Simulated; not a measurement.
# Sr3B2C: what a guessed cell relaxes into

Aim: relax a trial structure of Sr3B2C and see where it ends.

Method: DFT PBE, scalar-relativistic, plane waves, PAW.

## 1. The structure to begin with

The structure is hexagonal, space group P6/mmm (No. 191). Conventional cell: a = 6.115 Å, b = 6.115 Å, c = 3.499 Å, α = 90.00°, β = 90.00°, γ = 120.00°. Sr (site symmetry mmm) has 4 B at 2.49 Å and 6 Sr at 3.06 to 3.50 Å and 4 C at 3.52 Å as nearest neighbours. B (site symmetry -6m2) is surrounded by 6 Sr at 2.49 Å. C (site symmetry 6/mmm) is surrounded by 2 C at 3.50 Å and 12 Sr at 3.52 Å and 6 B at 3.53 Å.

Coordinates:

```
CELL_PARAMETERS angstrom
6.11502 0.00000 0.00000
-3.05751 5.29576 0.00000
0.00000 0.00000 3.49928
ATOMIC_POSITIONS crystal
Sr 0.50000 0.00000 0.50000
Sr 0.50000 0.50000 0.50000
Sr 0.00000 0.50000 0.50000
B 0.33333 0.66667 0.00000
B 0.66667 0.33333 0.00000
C 0.00000 0.00000 0.00000
```

A structure generator made this guess: species swapped into a database cell of SmB2Rh3 (P6/mmm, No. 191), with C on the Sm sites and Sr on the Rh sites. Lengths come from tabulated atomic sizes and are only a guess.

## 2. Probe: one point on a coarse mesh

The input, input.yaml:

```yaml
crystal:
  lattice:
    - [6.11502127, 0.0, 0.0]
    - [-3.05751063, 5.29576376, 0.0]
    - [0.0, 0.0, 3.49928236]
  atoms:
    - { symbol: Sr, position: [0.5, 0.0, 0.5] }
    - { symbol: Sr, position: [0.5, 0.5, 0.5] }
    - { symbol: Sr, position: [0.0, 0.5, 0.5] }
    - { symbol: B, position: [0.33333333, 0.66666667, 0.0] }
    - { symbol: B, position: [0.66666667, 0.33333333, 0.0] }
    - { symbol: C, position: [0.0, 0.0, 0.0] }
basis:
  ecutwfc: 420
kpoints:
  mp_grid: { grid: [3, 3, 6] }
hamiltonian:
  xc: pbe
scf:
  occupations: { method: gaussian, width: 0.1 }
  lower_state_search: "off"
output:
  forces: true
  stress: true
  eigenvalues: true
```

The run is started by

```sh
> dft run input.yaml --threads 1 --pin off --max-ram 2048MiB --backend cpu --events-out ev --progress --plain --runs-dir out
```

The log of the run, cut to the lines that bear on the results:

```text
[...]
SCF converged after 7 iterations
Free energy (F): -11182.011130 eV
[...]
E sigma→0 (E₀):  -11181.990549 eV
Entropy (-TS):   -0.041163 eV (-6.860 meV/atom)
Fermi energy:    8.847770 eV
[...]
--- Forces (eV/Å), atoms counted from 1 ---
  atom   1  Sr    -0.00000000    -0.00000000     0.00000000
  atom   2  Sr    -0.00000000     0.00000000     0.00000000
  atom   3  Sr     0.00000000     0.00000000     0.00000000
  atom   4  B     -0.00000000     0.00000000     0.00000000
  atom   5  B      0.00000000     0.00000000     0.00000000
  atom   6  C     -0.00000000    -0.00000000     0.00000000
[...]
--- Stress (GPa, compression-positive) ---
       19.066309       0.000000       0.000000
        0.000000      19.066309       0.000000
        0.000000       0.000000      21.178675
  P = ⅓ Tr σ = 19.7704 GPa (197.704 kbar)
--- Band table (eV; the first three rows and the last of 12) ---
  k-point 0: bands = ["-25.8518", "-25.4548", "-25.4548", "-9.7746", "-8.4649", "-8.4649", "-7.6654", "-7.1789", "-7.1789", "-7.1168", "-6.9421", "-6.9421", "0.1842", "2.1654", "5.5230", "6.9540", "6.9540", "7.2462", "8.0883", "8.0883", "9.3191", "10.0407", "11.1029", "11.1029", [...]
[...]
```

It took 4.4 s on 1 thread of Arm Neoverse N1, shared host; peak memory 0.39 GiB.

Read-out: pressure 19.8 GPa, largest force 0.00 eV/Å, gap on this mesh none (metal). A cheap, loose relaxation comes first.

## 3. A loose first relaxation

input.yaml: that of step 2 with these lines changed.

```diff
@@ -25 +25,6 @@
   eigenvalues: true
+relax:
+  adjacent_minimum: "off"
+  f_tol: 0.04
+  max_steps: 70
+  cell: { stress_tol: 0.4 }
```

The run is started by

```sh
> dft run input.yaml --threads 1 --pin off --max-ram 2048MiB --backend cpu --events-out ev --progress --plain --runs-dir out
```

The log of the run:

```text
Warning: RAYON_NUM_THREADS=1 ignored (pool sized by the plan → 1); use --threads N
Engine: dft, aarch64-unknown-linux-gnu
Pseudopotentials: kind: paw
Pseudopotential: Sr, paw, valence charge 10, recommended cutoff 420 eV (normal), Sr.paw
Pseudopotential: B, paw, valence charge 3, recommended cutoff 420 eV (normal), B.paw
Pseudopotential: C, paw, valence charge 4, recommended cutoff 420 eV (normal), C.paw
Functional definition: PBE
  parameter kappa = 0.804
  parameter beta = 0.06672455060314922
  exchange = pbe_x(kappa = kappa, mu = beta*pi^2/3)
  correlation = pbe_c(beta = beta)
Crystal: 6 atoms, lattice volume = 113.320 Å³
Basis set: ecut = 420 eV, 2249 PW (Γ), exchange–correlation on 90×90×48 points (8 copies of the dense FFT grid, shifted against one another)
Bands: 26, of which v1, the nominal top of the filled ones, is band 20 counted from 1 (19 counted from 0)
Symmetry: 24 space group operations
Space group: P6/mmm (ITA 191), of the structure as read, at distance tolerance 4.8e-5 Å
k-points: 12 of 54
Non-local potential: Sr, projectors of the file, l = 0: 3, l = 1: 2, l = 2: 2
Non-local potential: B, projectors of the file, l = 0: 2, l = 1: 2, l = 2: 1
Non-local potential: C, projectors of the file, l = 0: 2, l = 1: 2, l = 2: 1
PAW form: soft (Blöchl's): semilocal exchange-correlation on the pseudo side does not see the compensation charge
PAW one-centre angular grid: Sr, 110 points (default); XC on 64 Gauss nodes
PAW one-centre angular grid: B, 110 points (default); XC on 64 Gauss nodes
PAW one-centre angular grid: C, 110 points (default); XC on 64 Gauss nodes
Initial density: superposition of atomic densities (neutral atoms: chi_scale 0, normalization atom), corrected by the library's trained network
Initial wavefunctions: pseudopotential atomic-orbital guess
Functional: x = pbe(κ = 0.804, μ = 0.2195149727645171), c = pbe(β = 0.06672455060314922)
SCF iter   1: F=—  HF=-11182.052406 eV  |F-HF|=—  |Δ(HF+E_count)|=         —  Δρ=1.34e-2  dr2=5.79e-1  ethr=1.77e-3  ⟨swp⟩=8.7  Hψ=1910  notcnv=0
preconditioner: auto → Kerker (q_TF=auto, 2.294 Å⁻¹)  [metal: Δε(μ)=0.028 eV  Ē_g=11.796 eV  σ=0.100 eV  W_gap=0.16  n_scr=26 (ndim 8)  ℏωp=20.3 eV  f_vac=0.000  D(μ)=9.34/eV (n_scr^D=112)]
SCF iter   2: F=—  HF=-11182.016782 eV  |F-HF|=—  |Δ(HF+E_count)|=   3.56e-2  Δρ=5.16e-3  dr2=8.52e-2  ethr=1.45e-3  ⟨swp⟩=1.0  Hψ=408  notcnv=0
SCF iter   3: F=—  HF=-11182.010839 eV  |F-HF|=—  |Δ(HF+E_count)|=   5.94e-3  Δρ=7.54e-4  dr2=7.36e-4  ethr=2.13e-4  ⟨swp⟩=1.2  Hψ=304  notcnv=0
SCF iter   4: F=—  HF=-11182.011126 eV  |F-HF|=—  |Δ(HF+E_count)|=   2.87e-4  Δρ=1.97e-4  dr2=6.02e-5  ethr=1.84e-6  ⟨swp⟩=2.8  Hψ=530  notcnv=0
SCF iter   5: F=—  HF=-11182.011129 eV  |F-HF|=—  |Δ(HF+E_count)|=   3.79e-6  Δρ=4.82e-5  dr2=3.88e-6  ethr=1.50e-7  ⟨swp⟩=1.4  Hψ=375  notcnv=0
SCF iter   6: F=—  HF=-11182.011130 eV  |F-HF|=—  |Δ(HF+E_count)|=   6.92e-7  Δρ=1.20e-5  dr2=2.32e-7  ethr=9.69e-9  ⟨swp⟩=1.5  Hψ=347  notcnv=0
SCF iter   7: F=-11182.011130 eV  HF=-11182.011130 eV  |F-HF|=2.32e-9  |Δ(HF+E_count)|=   4.17e-8  Δρ=2.59e-6  dr2=9.12e-9  ethr=2.50e-10  ⟨swp⟩=9.1  Hψ=1432  notcnv=0
SCF 1 converged in 7 iterations: F = -11182.011130 eV  dr2 = 9.12e-9
relax step   1: F+E_penalty+E_count = -11182.01113006 eV  Δ(F+E_penalty+E_count) = +0.000e0 eV  max|allowed force component| = 2.837e-16 eV/Å  Δτ_max = 0.0000 Å  P = +19.770 GPa  Ω = 113.320 Å³  (7 SCF iters, dr2 threshold 1.00e-7 eV, accepted)
Crystal: 6 atoms, lattice volume = 131.023 Å³
Basis set: ecut = 420 eV, 2581 PW (Γ), exchange–correlation on 90×90×48 points (8 copies of the dense FFT grid, shifted against one another)
Initial density: handed on by an earlier stage of this run
Initial wavefunctions: those handed on with the density
SCF iter   1: F=—  HF=-11184.525921 eV  |F-HF|=—  |Δ(HF+E_count)|=         —  Δρ=5.31e-2  dr2=1.33e1  ethr=3.10e-3  ⟨swp⟩=6.4  Hψ=1371  notcnv=0
preconditioner: auto → Kerker (q_TF=auto, 2.239 Å⁻¹)  [metal: Δε(μ)=0.034 eV  Ē_g=11.818 eV  σ=0.100 eV  W_gap=0.19  n_scr=26 (ndim 8)  ℏωp=18.9 eV  f_vac=0.000  D(μ)=7.71/eV (n_scr^D=68)]
SCF iter   2: F=—  HF=-11183.607465 eV  |F-HF|=—  |Δ(HF+E_count)|=   9.18e-1  Δρ=9.53e-3  dr2=4.67e-1  ethr=3.10e-3  ⟨swp⟩=2.2  Hψ=460  notcnv=0  defer=4
SCF iter   3: F=—  HF=-11183.568426 eV  |F-HF|=—  |Δ(HF+E_count)|=   3.90e-2  Δρ=3.08e-3  dr2=1.85e-2  ethr=1.17e-3  ⟨swp⟩=1.8  Hψ=379  notcnv=0  defer=8
SCF iter   4: F=—  HF=-11183.569592 eV  |F-HF|=—  |Δ(HF+E_count)|=   1.17e-3  Δρ=1.09e-3  dr2=2.78e-3  ethr=4.63e-5  ⟨swp⟩=2.0  Hψ=412  notcnv=0  defer=8
SCF iter   5: F=—  HF=-11183.569690 eV  |F-HF|=—  |Δ(HF+E_count)|=   9.81e-5  Δρ=4.35e-4  dr2=4.10e-4  ethr=6.94e-6  ⟨swp⟩=2.0  Hψ=396  notcnv=0  defer=8
SCF iter   6: F=—  HF=-11183.569781 eV  |F-HF|=—  |Δ(HF+E_count)|=   9.15e-5  Δρ=1.12e-4  dr2=1.91e-5  ethr=1.02e-6  ⟨swp⟩=3.0  Hψ=597  notcnv=0  defer=8
SCF iter   7: F=—  HF=-11183.569783 eV  |F-HF|=—  |Δ(HF+E_count)|=   2.19e-6  Δρ=2.70e-5  dr2=1.66e-6  ethr=4.78e-8  ⟨swp⟩=2.1  Hψ=397  notcnv=0  defer=8
SCF iter   8: F=-11183.569784 eV  HF=-11183.569784 eV  |F-HF|=1.05e-8  |Δ(HF+E_count)|=   1.99e-7  Δρ=7.13e-6  dr2=1.04e-7  ethr=1.50e-9  ⟨swp⟩=8.8  Hψ=1503  notcnv=0
SCF 2 converged in 8 iterations: F = -11183.569784 eV  dr2 = 1.04e-7
relax step   2: F+E_penalty+E_count = -11183.56978363 eV  Δ(F+E_penalty+E_count) = -1.559e0 eV  max|allowed force component| = 1.820e-16 eV/Å  Δτ_max = 0.0000 Å  P = +9.567 GPa  Ω = 131.023 Å³  energy of the carried Pulay correction = -7.598e-3 eV  (8 SCF iters, dr2 threshold 6.00e-7 eV, accepted)
Crystal: 6 atoms, lattice volume = 148.274 Å³
Basis set: ecut = 420 eV, 2893 PW (Γ), exchange–correlation on 90×90×48 points (8 copies of the dense FFT grid, shifted against one another)
SCF iter   1: F=—  HF=-11184.930975 eV  |F-HF|=—  |Δ(HF+E_count)|=         —  Δρ=4.76e-2  dr2=1.26e1  ethr=3.10e-3  ⟨swp⟩=6.4  Hψ=1331  notcnv=0
preconditioner: auto → Kerker (q_TF=auto, 2.193 Å⁻¹)  [metal: Δε(μ)=0.070 eV  Ē_g=11.601 eV  σ=0.100 eV  W_gap=0.38  n_scr=32 (ndim 8)  ℏωp=17.8 eV  f_vac=0.000  D(μ)=8.51/eV (n_scr^D=68)]
SCF iter   2: F=—  HF=-11184.275815 eV  |F-HF|=—  |Δ(HF+E_count)|=   6.55e-1  Δρ=6.74e-3  dr2=2.29e-1  ethr=3.10e-3  ⟨swp⟩=2.0  Hψ=438  notcnv=0  defer=1
SCF iter   3: F=—  HF=-11184.266221 eV  |F-HF|=—  |Δ(HF+E_count)|=   9.59e-3  Δρ=2.09e-3  dr2=1.18e-2  ethr=5.72e-4  ⟨swp⟩=1.4  Hψ=312  notcnv=0  defer=4
SCF iter   4: F=—  HF=-11184.270267 eV  |F-HF|=—  |Δ(HF+E_count)|=   4.05e-3  Δρ=9.10e-4  dr2=2.07e-3  ethr=2.96e-5  ⟨swp⟩=2.0  Hψ=403  notcnv=0  defer=5
SCF iter   5: F=—  HF=-11184.270841 eV  |F-HF|=—  |Δ(HF+E_count)|=   5.74e-4  Δρ=3.59e-4  dr2=3.91e-4  ethr=5.18e-6  ⟨swp⟩=2.0  Hψ=383  notcnv=0  defer=5
SCF iter   6: F=—  HF=-11184.270921 eV  |F-HF|=—  |Δ(HF+E_count)|=   7.97e-5  Δρ=1.15e-4  dr2=2.32e-5  ethr=9.77e-7  ⟨swp⟩=2.0  Hψ=412  notcnv=0  defer=6
SCF iter   7: F=—  HF=-11184.270929 eV  |F-HF|=—  |Δ(HF+E_count)|=   8.07e-6  Δρ=3.73e-5  dr2=2.45e-6  ethr=5.79e-8  ⟨swp⟩=2.3  Hψ=498  notcnv=0  defer=6
SCF iter   8: F=-11184.270929 eV  HF=-11184.270929 eV  |F-HF|=7.25e-8  |Δ(HF+E_count)|=   4.28e-7  Δρ=9.19e-6  dr2=2.20e-7  ethr=1.50e-9  ⟨swp⟩=8.8  Hψ=1490  notcnv=0
SCF 3 converged in 8 iterations: F = -11184.270929 eV  dr2 = 2.20e-7
relax step   3: F+E_penalty+E_count = -11184.27092926 eV  Δ(F+E_penalty+E_count) = -7.011e-1 eV  max|allowed force component| = 2.776e-17 eV/Å  Δτ_max = 0.0000 Å  P = +3.967 GPa  Ω = 148.274 Å³  energy of the carried Pulay correction = -1.403e-2 eV  (8 SCF iters, dr2 threshold 6.00e-7 eV, accepted)
[... from here on, the SCF cycles and remarks between the steps are left out ...]
relax step   4: F+E_penalty+E_count = -11184.49703519 eV  Δ(F+E_penalty+E_count) = -2.261e-1 eV  max|allowed force component| = 4.163e-17 eV/Å  Δτ_max = 0.0000 Å  P = +0.896 GPa  Ω = 163.412 Å³  energy of the carried Pulay correction = -1.903e-2 eV  (8 SCF iters, dr2 threshold 6.00e-7 eV, accepted)
relax step   5: F+E_penalty+E_count = -11184.51320123 eV  Δ(F+E_penalty+E_count) = -1.617e-2 eV  max|allowed force component| = 5.551e-17 eV/Å  Δτ_max = 0.0000 Å  P = +0.045 GPa  Ω = 168.412 Å³  energy of the carried Pulay correction = -2.057e-2 eV  (7 SCF iters, dr2 threshold 6.00e-7 eV, accepted)
relax step   6: F+E_penalty+E_count = -11184.53119780 eV  Δ(F+E_penalty+E_count) = -1.800e-2 eV  max|allowed force component| = 2.236e-17 eV/Å  Δτ_max = 0.0000 Å  P = -0.379 GPa  Ω = 171.327 Å³  energy of the carried Pulay correction = -2.145e-2 eV  (7 SCF iters, dr2 threshold 4.28e-7 eV, accepted)
relax step   7: F+E_penalty+E_count = -11184.56205799 eV  Δ(F+E_penalty+E_count) = -3.086e-2 eV  max|allowed force component| = 3.161e-17 eV/Å  Δτ_max = 0.0000 Å  P = -0.686 GPa  Ω = 173.349 Å³  energy of the carried Pulay correction = -2.206e-2 eV  (7 SCF iters, dr2 threshold 6.00e-7 eV, accepted)
relax step   8: F+E_penalty+E_count = -11184.58404228 eV  Δ(F+E_penalty+E_count) = -2.198e-2 eV  max|allowed force component| = 3.392e-17 eV/Å  Δτ_max = 0.0000 Å  P = -0.229 GPa  Ω = 170.904 Å³  energy of the carried Pulay correction = -2.136e-2 eV  (7 SCF iters, dr2 threshold 6.00e-7 eV, accepted)
relax step   9: F+E_penalty+E_count = -11184.59061925 eV  Δ(F+E_penalty+E_count) = -6.577e-3 eV  max|allowed force component| = 4.934e-17 eV/Å  Δτ_max = 0.0000 Å  P = +0.074 GPa  Ω = 169.048 Å³  energy of the carried Pulay correction = -2.080e-2 eV  (6 SCF iters, dr2 threshold 6.00e-7 eV, accepted)
relax step  10: F+E_penalty+E_count = -11184.72344475 eV  Δ(F+E_penalty+E_count) = -1.328e-1 eV  max|allowed force component| = 5.011e-17 eV/Å  Δτ_max = 0.0000 Å  P = +0.723 GPa  Ω = 169.048 Å³  stress off target by 1.00e0 GPa  SCF on the basis re-selected at this cell (its energy is not comparable with the rows above)  (8 SCF iters)
relax step  11: F+E_penalty+E_count = -11184.74138421 eV  Δ(F+E_penalty+E_count) = -1.794e-2 eV  max|allowed force component| = 4.318e-17 eV/Å  Δτ_max = 0.0000 Å  P = +0.146 GPa  Ω = 173.079 Å³  energy of the carried Pulay correction = -1.240e-3 eV  (7 SCF iters, dr2 threshold 6.00e-7 eV, accepted)
Basis set: ecut = 420 eV, 3383 PW (Γ), exchange–correlation on 108×108×48 points (8 copies of the dense FFT grid, shifted against one another)
iter 1 solved again at ethr=4.35e-6 eV; its pass at ethr=3.10e-3 eV (dr2=1.74e-3 eV) is discarded
SCF iter   1: F=—  HF=-11184.742750 eV  |F-HF|=—  |Δ(HF+E_count)|=         —  Δρ=4.44e-5  dr2=2.84e-6  ethr=4.35e-6  ⟨swp⟩=3.8  Hψ=2590  notcnv=0
eigensolver tolerance schedule: the retry pair's looser diagonalisation over-reported the residual by 611.99 of it (diagonalisation noise at 6.10 of the residual, at the tolerance the schedule requests for it); recorded, not acted on — ethr = c·dr2/N_el stays at c = 1.0e-1
preconditioner: auto → Kerker (q_TF=auto, 2.137 Å⁻¹)  [metal: Δε(μ)=0.061 eV  Ē_g=4.108 eV  σ=0.100 eV  W_gap=0.32  n_scr=32 (ndim 8)  ℏωp=11.3 eV  f_vac=0.000  D(μ)=9.93/eV (n_scr^D=98)]
SCF iter   2: F=—  HF=-11184.742773 eV  |F-HF|=—  |Δ(HF+E_count)|=   2.31e-5  Δρ=2.06e-5  dr2=2.37e-7  ethr=7.09e-9  ⟨swp⟩=2.4  Hψ=601  notcnv=0
SCF iter   3: F=—  HF=-11184.742775 eV  |F-HF|=—  |Δ(HF+E_count)|=   1.30e-6  Δρ=6.09e-6  dr2=1.18e-8  ethr=5.93e-10  ⟨swp⟩=2.0  Hψ=412  notcnv=0
iter 4 did not close the SCF: its close was put off for the readings that it lacked (scf_convergence_deferred on its scf_iter line)
SCF iter   4: F=-11184.742775 eV  HF=-11184.742775 eV  |F-HF|=1.54e-9  |Δ(HF+E_count)|=   1.28e-7  Δρ=9.57e-7  dr2=1.62e-9  ethr=2.95e-11  ⟨swp⟩=2.0  Hψ=434  notcnv=0
iter 5 did not close the SCF: its close was put off for the readings that it lacked (scf_convergence_deferred on its scf_iter line)
SCF iter   5: F=-11184.742775 eV  HF=-11184.742775 eV  |F-HF|=1.27e-10  |Δ(HF+E_count)|=   1.66e-9  Δρ=3.83e-7  dr2=3.71e-10  ethr=4.04e-12  ⟨swp⟩=2.0  Hψ=409  notcnv=0
SCF iter   6: F=-11184.742775 eV  HF=-11184.742775 eV  |F-HF|=1.82e-12  |Δ(HF+E_count)|=  2.07e-10  Δρ=8.44e-8  dr2=2.66e-11  ethr=1.00e-12  ⟨swp⟩=3.2  Hψ=1184  notcnv=0
SCF 12 converged in 6 iterations: F = -11184.742775 eV  dr2 = 2.66e-11
relax step  12: F+E_penalty+E_count = -11184.74277467 eV  Δ(F+E_penalty+E_count) = -1.390e-3 eV  max|allowed force component| = 3.238e-17 eV/Å  Δτ_max = 0.0000 Å  P = +0.147 GPa  Ω = 173.079 Å³  stress off target by 2.00e-1 GPa  SCF on the basis re-selected at this cell (its energy is not comparable with the rows above)  (6 SCF iters)
basis re-selected at this cell: Δ(F+E_penalty+E_count) = -1.390e-3 eV, ΔP = +0.001 GPa vs the last step (what re-selecting the basis moved, of the pressure what is left beyond the Pulay correction that the steps carried, after the strain that the cell walked since its last selection, with what the two solves' SCF thresholds leave and, on support functions, any second-order correction that the steps lacked; it is no measure of the basis error at this ecutwfc). The dense FFT grid was sized anew with the basis: this SCF ran on 54×54×24 points, the steps before it on 50×50×24, so part of this shift can come from that change (see relax.cell in the input reference). This SCF's stress stands 2.00e-1 GPa from its target on what of the cell is left free (relax.cell.stress_tol is 4.00e-1 GPa) and its largest allowed force component is 3.24e-17 eV/Å (relax.f_tol is 4.00e-2 eV/Å): within both
SCF converged after 6 iterations
Free energy (F): -11184.742775 eV
Harris-Foulkes:  -11184.742775 eV  (|F-HF|=1.82e-12)
Internal energy: -11184.693113 eV  (E = F + TS)
E sigma→0 (E₀):  -11184.717944 eV
Entropy (-TS):   -0.049661 eV (-8.277 meV/atom)
Fermi energy:    4.729162 eV
--- Per-component energies (eV) ---
  E_band       = -368.026352
  E_kinetic    = 889.567856
  E_local      = -2520.282413  (includes V_loc(G=0)·N_el)
  E_nonlocal   = 663.298841
  E_hartree    = 668.306105
  E_xc         = -620.625181
  E_vxc        = -606.365978  (∫ρ·V_xc dr)
  E_paw        = -8338.061517  (= ΣΔE_a)
  E_vpaw       = -130.856973  (= ΣTr[D̂ρ^β])
  E_aug_tail   = -0.000006  (compensation charges beyond the density's cutoff)
  E_ewald      = -1926.896799
  E_smearing   = -0.049661  (= −TS)
  E_closure    = -0.000000  (closes the sum)
  Σ components = -11184.742775   (vs F -11184.742775, Δ=0.00e0)
--- Forces (eV/Å), atoms counted from 1 ---
  atom   1  Sr     0.00000000     0.00000000     0.00000000
  atom   2  Sr     0.00000000     0.00000000     0.00000000
  atom   3  Sr    -0.00000000    -0.00000000     0.00000000
  atom   4  B      0.00000000    -0.00000000     0.00000000
  atom   5  B     -0.00000000     0.00000000     0.00000000
  atom   6  C      0.00000000     0.00000000     0.00000000
  max |Σ_I F_I| component: 4.63e-18 eV/Å
--- Stress (GPa, compression-positive) ---
        0.200104       0.000000       0.000000
        0.000000       0.200104       0.000000
        0.000000       0.000000       0.040348
  P = ⅓ Tr σ = 0.1469 GPa (1.469 kbar)
--- Band table (eV; the first three rows and the last of 12) ---
  k-point 0: bands = ["-30.1624", "-30.1194", "-30.1194", "-12.6130", "-12.3800", "-12.3800", "-12.1377", "-11.9975", "-11.9975", "-11.9519", "-11.8849", "-11.8849", "-3.4129", "-1.6325", "0.1439", "3.2100", "3.2100", "4.1936", "4.1936", "5.2878", "5.9556", "5.9950", "5.9950", "6.1881", "6.7986", "7.0669"]
  k-point 1: bands = ["-30.1499", "-30.1074", "-30.1074", "-12.5752", "-12.3589", "-12.3589", "-12.1262", "-12.1235", "-12.0398", "-12.0398", "-11.9786", "-11.9786", "-3.3083", "-1.2714", "-0.0794", "3.6799", "3.6799", "4.1644", "4.1644", "5.1573", "5.1820", "5.3902", "5.6516", "5.6516", "6.8653", "7.4907"]
  k-point 2: bands = ["-30.1246", "-30.0832", "-30.0832", "-12.4977", "-12.4534", "-12.3344", "-12.3344", "-12.3164", "-12.3164", "-12.0949", "-11.9401", "-11.9401", "-3.0854", "-0.5151", "-0.3539", "3.4245", "3.9277", "3.9277", "4.4680", "4.7874", "4.7874", "4.9895", "5.3476", "5.3476", "7.7033", "7.7830"]
  k-point 11: bands = ["-30.0915", "-30.0915", "-30.0710", "-12.5422", "-12.5422", "-12.4752", "-12.2577", "-12.2577", "-12.2533", "-12.1286", "-12.1286", "-11.9665", "-2.9697", "-0.2192", "-0.2192", "3.4634", "3.4634", "4.1551", "4.4368", "4.4368", "4.4850", "4.7677", "5.5312", "5.5312", "7.9289", "7.9289"]
--- Relaxed structure (10 steps of the walk, 10 accepted, 2 SCFs on fresh bases) ---
  F+E_penalty+E_count = -11184.74277467 eV   max|allowed force component| = 3.238e-17 eV/Å   (the final SCF, on the basis selected at the relaxed cell)
  cell:  # Å, volume = 173.0787 Å³
    - [7.491699201188708, -3.5366469706155648e-9, 0.0]
    - [-3.7458495975315276, 6.488001827509331, 0.0]
    - [0.0, 0.0, 3.560839075590566]
  atoms:
    - { symbol: Sr, position: [0.5, 0.0, 0.5] }
    - { symbol: Sr, position: [0.5, 0.5, 0.5] }
    - { symbol: Sr, position: [0.0, 0.5, 0.5] }
    - { symbol: B, position: [0.33333333333333337, 0.6666666666666667, 0.0] }
    - { symbol: B, position: [0.6666666666666666, 0.3333333333333333, 0.0] }
    - { symbol: C, position: [-3.269283997668896e-34, -1.788062306377425e-34, 0.0] }
```

Wall time 64 s (1 thread of Arm Neoverse N1, shared host); peak memory 0.44 GiB.

The steps of the relaxation:

```csv
step,energy from step 1 (eV/cell),largest force component (eV/Å),pressure (GPa),volume (Å³)
1,0.0000,0.0000,19.77,113.32
2,-1.5587,0.0000,9.57,131.02
3,-2.2598,0.0000,3.97,148.27
4,-2.4859,0.0000,0.90,163.41
5,-2.5021,0.0000,0.05,168.41
6,-2.5201,0.0000,-0.38,171.33
7,-2.5509,0.0000,-0.69,173.35
8,-2.5729,0.0000,-0.23,170.90
9,-2.5795,0.0000,0.07,169.05
10,-2.7123,0.0000,0.72,169.05
11,-2.7303,0.0000,0.15,173.08
12,-2.7316,0.0000,0.15,173.08
```

Step 1 is the start. Steps 10, 12 each repeat the geometry before them on a plane-wave basis chosen anew, so the energy can jump there without any move.

|  | before | after | change |
| --- | --- | --- | --- |
| a (Å) | 6.115 | 7.492 | +22.5 % |
| b (Å) | 6.115 | 7.492 | +22.5 % |
| c (Å) | 3.499 | 3.561 | +1.8 % |
| volume (Å³/atom) | 18.89 | 28.85 | +52.7 % |
| shortest distance (Å) | 2.485 | 2.801 | +12.7 % |
| space group (0.01 Å) | P6/mmm | P6/mmm | same |

Forces and stress were held to the start's 24 operations: a distortion of lower symmetry was not tested.

(Part 1 of 2 ends here.)
